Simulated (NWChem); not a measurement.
C$_{2}$HF$_{3}$; SMILES FC=C(F)F

Program: NWChem. The geometry was optimised at PBE0/def2-SVP.

**Question.** Taking B3LYP/pcseg-2 as the yardstick, which of these has the fewest basis functions while keeping “highest occupied level (eV)” within 0.2 eV of it: B3LYP/STO-3G; B3LYP/pcseg-1; B3LYP/def2-SVP; B3LYP/aug-pcseg-1?

**Answer.** B3LYP/pcseg-1.
```csv
level,basis functions,highest occupied level (eV)
B3LYP/STO-3G,26,-3.19
B3LYP/pcseg-1,75,-7.30
B3LYP/def2-SVP,75,-7.08
B3LYP/aug-pcseg-1,124,-7.41
B3LYP/pcseg-2,164,-7.37
```

The yardstick is one finite set, not the basis-set limit.
